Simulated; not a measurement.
# interstitial F in W: molecular dynamics, part 3 of 3

The plan is to see whether the interstitial stays in its void or moves on. The start is relaxed first. Runs: 170 steps of 3 fs under a Langevin thermostat at 1200 K; 290 steps of 2 fs under a Nosé-Hoover thermostat at 1680 K. The host cell (bcc) has 16 atoms; the extra atom is the last.

DFT LDA, plane waves, PAW, scalar-relativistic, no spin polarisation. The steps go on from the part before.

**11. Snapshots as a file**

Extended XYZ, with forces in eV/Å:

```xyz
17
Lattice="6.320 0.000 0.000 0.000 6.320 0.000 0.000 0.000 6.320" Properties=species:S:1:pos:R:3:forces:R:3 pbc="T T T" time_fs=96.0 T=1360 dE=0.8739
W    -0.123    0.059   -0.199    3.487    0.567    2.865
W     3.209    0.068   -0.198    0.565    1.652    0.554
W    -0.048    3.260   -0.207    0.247   -0.362   -0.835
W     0.090    0.043    2.965    0.273    0.097    1.193
W     1.703    1.541    1.716    0.493   -1.276   -1.929
W     3.419    3.087   -0.251   -2.503    1.754    2.821
W     3.409   -0.016    3.154   -2.294    2.032   -0.124
W     4.763    1.645    1.522    1.141   -0.627    0.065
W    -0.053    3.314    3.212    1.097   -0.589   -0.355
W     2.170    4.921    1.460   -1.547    2.574    0.762
W     1.686    1.761    4.772   -1.072   -1.724   -1.381
W     3.230    3.175    3.162    1.073    0.162    0.154
W     4.776    4.728    1.460    1.022    0.805    0.545
W     4.896    1.691    4.676   -1.053   -1.394   -1.925
W     1.588    4.899    4.752    0.729   -0.599   -1.670
W     4.825    4.872    4.728   -0.407   -1.147   -2.216
F     1.008    3.435    1.405   -1.250   -1.926    1.476
17
Lattice="6.320 0.000 0.000 0.000 6.320 0.000 0.000 0.000 6.320" Properties=species:S:1:pos:R:3:forces:R:3 pbc="T T T" time_fs=194.0 T=1715 dE=1.8811
W     0.275    0.048    0.095   -4.281   -0.126   -5.075
W     3.347    0.152   -0.042    0.557   -2.139   -1.591
W     0.225    3.179   -0.293   -2.076    0.886    1.524
W     0.000    0.066    3.154    0.575   -0.255   -0.066
W     1.785    1.438    1.283    0.826    2.260    3.473
W     3.187    3.424    0.127    2.669   -1.431   -2.709
W     3.221    0.235    3.076    0.653   -2.696   -0.215
W     4.905    1.705    1.500   -1.714   -0.020   -0.119
W    -0.060    3.159    3.362   -0.649    0.146   -0.667
W     1.660    5.001    1.447    2.224   -1.761    2.410
W     1.552    1.465    4.605    2.090    1.538    0.365
W     3.263    3.234    3.131    0.526   -0.081   -1.223
W     4.961    4.959    1.477   -2.396   -1.835    0.345
W     4.696    1.595    4.712    1.579    0.859    0.078
W     1.761    4.671    4.514   -1.042    2.259    1.545
W     4.784    4.747    4.553   -0.004    1.467    2.466
F     0.821    3.130    1.638    0.464    0.927   -0.539
17
Lattice="6.320 0.000 0.000 0.000 6.320 0.000 0.000 0.000 6.320" Properties=species:S:1:pos:R:3:forces:R:3 pbc="T T T" time_fs=290.0 T=1738 dE=2.3128
W    -0.012    0.097   -0.389    3.237    0.898    5.895
W     3.288   -0.113   -0.107   -0.801    2.649    1.493
W    -0.108    3.287   -0.208    2.618   -0.807    1.263
W     0.148    0.168    3.090   -0.991    0.028   -0.525
W     1.977    1.475    1.496   -0.560   -2.881   -0.972
W     3.350    3.131   -0.254   -1.982    1.766    2.875
W     3.351   -0.056    3.153   -0.556    2.308    0.064
W     4.730    1.580    1.450    2.443   -0.266    0.205
W    -0.178    3.202    3.338    2.728    0.748   -2.180
W     1.650    5.051    1.734   -0.249   -1.260   -2.383
W     1.970    1.779    4.559   -3.602   -1.697    0.735
W     3.320    3.224    2.947   -0.414   -0.123    2.501
W     4.708    4.767    1.643    2.808    0.680   -2.263
W     4.854    1.633    4.708   -1.307   -0.643   -1.920
W     1.669    4.964    4.739   -0.060   -2.688   -1.127
W     4.823    4.891    4.807   -0.613   -1.748   -3.357
F     1.044    3.086    1.581   -2.699    3.035   -0.304
17
Lattice="6.320 0.000 0.000 0.000 6.320 0.000 0.000 0.000 6.320" Properties=species:S:1:pos:R:3:forces:R:3 pbc="T T T" time_fs=386.0 T=1973 dE=1.1280
W     0.173    0.152    0.181   -0.702   -1.714   -3.936
W     3.317    0.164   -0.106   -0.311   -0.607   -0.248
W    -0.119    3.215   -0.307   -0.556    0.812   -2.041
W     0.037    0.021    3.070    0.902    0.492    0.751
W     1.760    1.491    1.610    1.260   -0.499    0.360
W     3.287    3.230    0.024    0.604   -1.303   -2.596
W     3.266    0.082    3.126    0.343   -0.230    0.233
W     4.905    1.625    1.474   -2.023    0.630    1.344
W     0.151    3.411    3.114   -1.954   -2.071    1.169
W     2.021    4.849    1.417   -1.125    2.628    1.738
W     1.389    1.602    4.759    4.409    0.008   -1.177
W     3.246    3.218    3.249    0.192   -0.409   -1.820
W     4.883    4.806    1.300   -1.203    0.475    2.950
W     4.892    1.643    4.570   -2.400   -0.657    0.384
W     1.553    4.755    4.667    2.038    1.570    0.498
W     4.796    4.801    4.590   -0.580    0.935    0.400
F     0.865    3.258    1.281    1.107   -0.059    1.991
17
Lattice="6.320 0.000 0.000 0.000 6.320 0.000 0.000 0.000 6.320" Properties=species:S:1:pos:R:3:forces:R:3 pbc="T T T" time_fs=484.0 T=1509 dE=1.4564
W     0.097   -0.100   -0.263   -0.250    2.401    1.856
W     3.284    0.111   -0.024    1.199   -0.415   -0.287
W    -0.036    3.275   -0.351   -0.584   -0.878   -0.208
W     0.112    0.002    3.149    0.014    1.252   -0.362
W     1.750    1.471    1.527   -1.455    2.196   -0.453
W     3.320    3.164   -0.238   -0.614    1.070    2.044
W     3.305    0.132    3.149   -0.629   -0.672   -1.219
W     4.750    1.783    1.680    1.889   -1.912   -3.579
W    -0.034    3.050    3.269    1.655    1.593   -0.042
W     1.836    5.173    1.539    0.129   -1.924    0.087
W     1.785    1.503    4.619   -2.894    2.389    1.144
W     3.285    3.233    3.004   -1.072    0.791    1.491
W     4.811    4.935    1.739    0.520   -1.446   -3.734
W     4.627    1.563    4.662    4.449    1.341    1.144
W     1.909    4.849    4.664   -3.061   -1.523   -0.170
W     4.740    4.903    4.603    1.920   -2.071    1.655
F     1.021    3.434    1.371   -1.214   -2.190    0.634
17
Lattice="6.320 0.000 0.000 0.000 6.320 0.000 0.000 0.000 6.320" Properties=species:S:1:pos:R:3:forces:R:3 pbc="T T T" time_fs=580.0 T=1499 dE=1.0450
W     0.160    0.172   -0.062    0.174   -2.444   -1.728
W     3.296   -0.086   -0.092   -0.954    1.499   -0.920
W     0.022    3.203   -0.153    0.000    0.177   -1.135
W     0.115    0.217    3.049   -0.362   -1.300    0.603
W     1.765    1.564    1.324    2.369   -3.462    2.512
W     3.241    3.293    0.047    0.058   -1.013   -2.849
W     3.295    0.009    3.038   -0.035    0.975    0.844
W     4.827    1.467    1.224   -1.265    1.941    4.436
W     0.030    3.345    3.382   -1.170   -1.225   -0.539
W     1.608    4.931    1.611    1.936    2.337   -0.715
W     1.751    1.822    4.673    0.314   -2.262   -0.744
W     3.312    3.231    3.093    0.566   -0.261    0.159
W     4.806    4.695    1.386    0.192    1.703    3.103
W     4.885    1.606    4.703   -1.371    0.189   -1.980
W     1.552    4.853    4.688    2.544    0.807    0.158
W     4.899    4.751    4.792   -2.210    2.058   -2.098
F     0.808    3.166    1.613   -0.787    0.282    0.894
```

On run 2: Against a set 1680 K the second half averages 1764 K with a spread of 316 K (in equilibrium 17 atoms would scatter by about 343 K, over a far longer run). The conserved energy strays from its start by at most 0.41 meV/atom, 0.2 % of the mean kinetic energy, which is good for a step of 2 fs. No atom gets farther than 0.54 Å from its start, with the drift of the whole removed, against a typical distance of 2.5 Å between sites at the start. The interstitial F17 strays up to 0.46 Å from where this run began and ends 0.26 Å from it (the host's drift taken out), so it has kept its site.

**12. Summary of results**

The summary covers parts 1 to 3.

```
                                     quantity                                     value
                      relaxation of the start                   4 moves, 4.266 eV lower
                                run 1: length                         170 steps of 3 fs
      run 1: temperature, first and last step                           1129 and 1587 K
              run 1: temperature, second half           mean 1082 K, from 727 to 1587 K
         run 1: potential energy, second half  +144 meV/atom from this run's first step
 run 1: mean square displacement, second half                       F 0.042, W 0.021 Å²
                                run 2: length                         290 steps of 2 fs
      run 2: temperature, first and last step                           1680 and 1499 K
              run 2: temperature, second half          mean 1764 K, from 1147 to 2471 K
         run 2: potential energy, second half   +78 meV/atom from this run's first step
run 2: largest change of the conserved energy                             0.41 meV/atom
 run 2: mean square displacement, second half                       F 0.089, W 0.049 Å²
```

In words: Mean temperatures of the second halves: 1082 K, 1764 K. In the last run: the interstitial F17 strays up to 0.46 Å from where this run began and ends 0.26 Å from it (the host's drift taken out), so it has kept its site. A run of 580 fs with 17 atoms shows the motion but fixes no equilibrium value. The cell holds an odd number of electrons and spin is off, so an unpaired electron is smeared over both spins. Accuracy level and mesh were kept low to afford the steps.

Wall time of the runs with 17 atoms in the input: LDA relaxation, 24 s; LDA dynamics run (2 runs), 11 to 16 min each. They ran on 2 threads of Intel Xeon 6975P-C (Granite Rapids). Launch command: `dft run input.yaml --threads 2 --pin off --max-ram 5120MiB --backend cpu --events-out ev --progress --plain --runs-dir out`. The times give a sense of scale, and aren't a controlled comparison. The machines were shared, so the times are rough. The program was a development build.
